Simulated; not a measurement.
# B3LYP/def2-SVP (core potential) run of WH2O4 (SMILES [O]=[W](=[O])([OH])[OH])

Aim: the vertical ionisation energy of WH2O4 at B3LYP/def2-SVP (core potential), from 2 runs. 

The results are computed with an electronic-structure code.

**1. The system as given**

WH2O4 has 7 atoms, charge 0, and is taken as a singlet. As SMILES, `[O]=[W](=[O])([OH])[OH]`. Geometry: relaxed at PBE0-D4/def2-TZVP. This is one conformer, not always the lowest.

Bond lengths: O1–W2 1.704 Å, W2–O3 1.704 Å, W2–O4 1.881 Å, W2–O5 1.881 Å, O4–H6 0.960 Å, O5–H7 0.960 Å. Angles: O1–W2–O3 108.9°, O1–W2–O4 109.9°, O1–W2–O5 108.7°, O3–W2–O4 108.7°, O3–W2–O5 109.9°, O4–W2–O5 110.7°, W2–O4–H6 125.0°, W2–O5–H7 125.0°.

**2. The energy at B3LYP/def2-SVP (core potential)**

The input, in.yaml:

```yaml
basis:
  gaussian: {orbitals: def2-SVP}
crystal:
  periodic: [false, false, false]
  atoms:
    - {symbol: O, position_ang: [-1.405490, 1.320440, 0.101460]}
    - {symbol: W, position_ang: [-0.074460, 0.262990, 0.223380]}
    - {symbol: O, position_ang: [0.838560, 0.682730, 1.599940]}
    - {symbol: O, position_ang: [-0.678990, -1.507810, 0.417510]}
    - {symbol: O, position_ang: [0.980910, 0.441080, -1.323670]}
    - {symbol: H, position_ang: [-1.588940, -1.793310, 0.309900]}
    - {symbol: H, position_ang: [1.928400, 0.593870, -1.328530]}
magnetization: {spin_polarized: false, initial_magnetization: 0}
hamiltonian: {xc: {name: B3LYP}}
accuracy: high
output: {orbitals: {seedname: orbitals}}
```

Started as:

```
dft run in.yaml --threads 1 --pin off --max-ram 3480MiB --events-out events.jsonl --progress --plain --runs-dir runs
```

The program printed:

```text
Warning: RAYON_NUM_THREADS=1 ignored (pool sized by the plan → 1); use --threads N
Functional definition: B3LYP
  name "B3LYP"
  parameter a0 = 0.2
  parameter ax = 0.72
  parameter ac = 0.81
  exchange = (1 - a0 - ax)*slater_x + ax*b88_x + a0*exact_x
  correlation = (1 - ac)*vwn_rpa_c + ac*lyp_c
2166 factors; integrals over basis functions are off by at most 3.3e-9 eV
mean field evaluation 1: about -10022.5789 eV, gradient 1.1e2 eV
mean field evaluation 2: about -9839.0789 eV, gradient 3.1e2 eV
mean field evaluation 4: about -10043.9675 eV, gradient 2.8e1 eV
mean field evaluation 8: about -10045.3440 eV, gradient 3.8e-1 eV
mean field evaluation 16: about -10045.5157 eV, gradient 3.2e-4 eV
mean field -10045.51566703 eV, -369.1658916682 hartree, gradient 8.6e-8 eV, S^2 0.000000; 0 other end points of the search recorded, 0 dependent functions left out
reference -10045.51570873 eV, -369.1658932008 hartree; 24, 24 occupied and 74, 74 virtual orbitals, 2166 factors
Total energy: -10045.51570873 eV, -369.1658932008 hartree
```

Wall time 11 s (1 thread of Arm Neoverse V1, shared host); peak memory 0.37 GiB.

**3. The doublet cation at the same level**

The input, molecule.yaml:

```yaml
crystal:
  periodic: [false, false, false]
  atoms:
    - {symbol: O, position_ang: [-1.405490, 1.320440, 0.101460]}
    - {symbol: W, position_ang: [-0.074460, 0.262990, 0.223380]}
    - {symbol: O, position_ang: [0.838560, 0.682730, 1.599940]}
    - {symbol: O, position_ang: [-0.678990, -1.507810, 0.417510]}
    - {symbol: O, position_ang: [0.980910, 0.441080, -1.323670]}
    - {symbol: H, position_ang: [-1.588940, -1.793310, 0.309900]}
    - {symbol: H, position_ang: [1.928400, 0.593870, -1.328530]}
basis:
  gaussian: {orbitals: def2-SVP}
output: {orbitals: {seedname: orbitals}}
magnetization: {spin_polarized: true, initial_magnetization: 1}
accuracy: high
total_charge: 1
hamiltonian: {xc: {name: B3LYP}}
```

Started as:

```
dft run molecule.yaml --threads 1 --pin off --max-ram 3480MiB --events-out events.jsonl --progress --plain --runs-dir runs
```

The program printed:

```text
Warning: RAYON_NUM_THREADS=1 ignored (pool sized by the plan → 1); use --threads N
[... 7 set-up lines as earlier in the session ...]
2165 factors; integrals over basis functions are off by at most 3.3e-9 eV
mean field evaluation 1: about -10008.7192 eV, gradient 8.5e1 eV
mean field evaluation 2: about -9856.6074 eV, gradient 2.1e2 eV
mean field evaluation 4: about -10022.6577 eV, gradient 5.1e1 eV
mean field evaluation 8: about -10034.3050 eV, gradient 1.6e0 eV
mean field evaluation 16: about -10034.4782 eV, gradient 7.8e-3 eV
mean field evaluation 32: about -10034.4782 eV, gradient 1.7e-5 eV
mean field evaluation 64: about -10033.6055 eV, gradient 6.1e0 eV
mean field -10034.47824552 eV, -368.7602739092 hartree, gradient 7.3e-8 eV, S^2 0.787282; 6 other end points of the search recorded, 0 dependent functions left out
reference -10034.47828910 eV, -368.7602755108 hartree; 24, 23 occupied and 74, 75 virtual orbitals, 2165 factors
Total energy: -10034.47828910 eV, -368.7602755108 hartree
```

Run time: 40 s. Hardware: 1 thread of Arm Neoverse V1, shared host; peak memory 0.53 GiB.

**4. Results**

Level: B3LYP/def2-SVP (core potential).

| quantity | value |
| --- | --- |
| singlet WH2O4: total energy | -369.16589 Eh |
| singlet WH2O4: HOMO energy | -8.56 eV |
| singlet WH2O4: LUMO energy | -1.67 eV |
| singlet WH2O4: HOMO–LUMO gap | 6.89 eV |
| doublet cation: total energy | -368.76028 Eh |
| doublet cation: HOMO energy (highest over α and β) | -15.69 eV |
| doublet cation: LUMO energy (lowest over α and β) | -13.50 eV |
| doublet cation: ⟨S²⟩ | 0.787 |
| vertical ionisation energy (to the doublet cation) | 11.037 eV |

The vertical ionisation energy comes to 11.04 eV (1065 kJ/mol). −ε(HOMO) before ionisation, 8.56 eV, is 2.48 eV below this ionisation energy.
